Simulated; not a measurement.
Debugging a single point from an input written key by key of BeCu (the Python package of the program (0.2.0)).

The script, `deck.py`:
```python
"""Run BeCu from an input written out key by key."""

import dft as az
import numpy as np

deck = {
    "crystal": {
        "periodic": [False, False, False],
        "atoms": [
            {"symbol": "Be", "position_ang": [0.0, 0.0, 0.0]},
            {"symbol": "Cu", "position_ang": [0.0, 0.0, 2.095]},
        ],
    },
    "magnetization": {"spin_polarized": True, "initial_magnetization": 1},
    "basis": {"gaussian": {"orbitals": "def2-TZVP"}},
    "hamiltonian": {"xc": "pbe0"},
    "output": {"forces": "yes please"},
}
session = az.Session.from_dict(deck)
r = session.plan(threads=1).execute().report

for key in ("converged", "free_energy_ev", "reference_energy_ev", "n_frozen", "n_occupied", "n_virtual"):
    print(f"{key:22s} {r[key]}")
symbols = ["Be", "Cu"]
field = r["mean_field"]
print("<S^2> =", round(abs(field["state"]["spin_squared"]), 4), " all-electron relativity setting:", field["relativity"])
print("passes:", field["passes"])
if "symmetry" in field:
    print("occupied orbitals by irrep:", field["symmetry"]["occupied"])

forces = np.array(r["forces_ev_ang"])
print("largest force", round(float(np.linalg.norm(forces, axis=1).max()), 4), "eV/A, rms", round(float(np.sqrt((forces ** 2).mean())), 4))
charges = r["charge_distribution"]
print("dipole moment", round(4.803205 * float(np.linalg.norm(charges["dipole_moment_e_ang"])), 3), "D")
print("Mulliken:", [(s, round(q, 3)) for s, q in zip(symbols, charges["mulliken_charges_e"])])
```

```console
$ python deck.py
Traceback (most recent call last):
  File "deck.py", line 19, in <module>
    session = az.Session.from_dict(deck)
dft.RefusalError: output.forces: invalid boolean (true or false expected); given the str 'yes please'
$ echo $?
1
```

Find the fault and give the corrected script.

The fault: word for flag. The correction:

```diff
--- before
+++ after
@@ -16,3 +16,3 @@
     "hamiltonian": {"xc": "pbe0"},
-    "output": {"forces": "yes please"},
+    "output": {"forces": True},
 }
```

The mended script runs so:

```console
$ python deck.py
converged              True
free_energy_ev         -45032.80891093971
reference_energy_ev    -45032.80891093971
n_frozen               0
n_occupied             [17, 16]
n_virtual              [47, 48]
<S^2> = 0.7694  all-electron relativity setting: none
passes: {'evaluations': 18, 'products': 18}
occupied orbitals by irrep: [{'A1': 10, 'A2': 1, 'B1': 3, 'B2': 3}, {'A1': 9, 'A2': 1, 'B1': 3, 'B2': 3}]
largest force 0.1863 eV/A, rms 0.1076
dipole moment 0.92 D
Mulliken: [('Be', -0.019), ('Cu', 0.019)]
```

Caveats:
- Total energies depend on the basis set; only differences at equal settings carry meaning.
- The geometry is a force-field or estimated start, not a minimum of this method, and the basis set is short of its limit.
- The run takes the species as open-shell (spin multiplicity 2), which needn't be its ground state.
- The spin state was assumed, and another may lie lower.
- The whole script took 3.2 s on 1 thread of Arm Neoverse V1, on a shared host, peak memory 0.19 GiB.
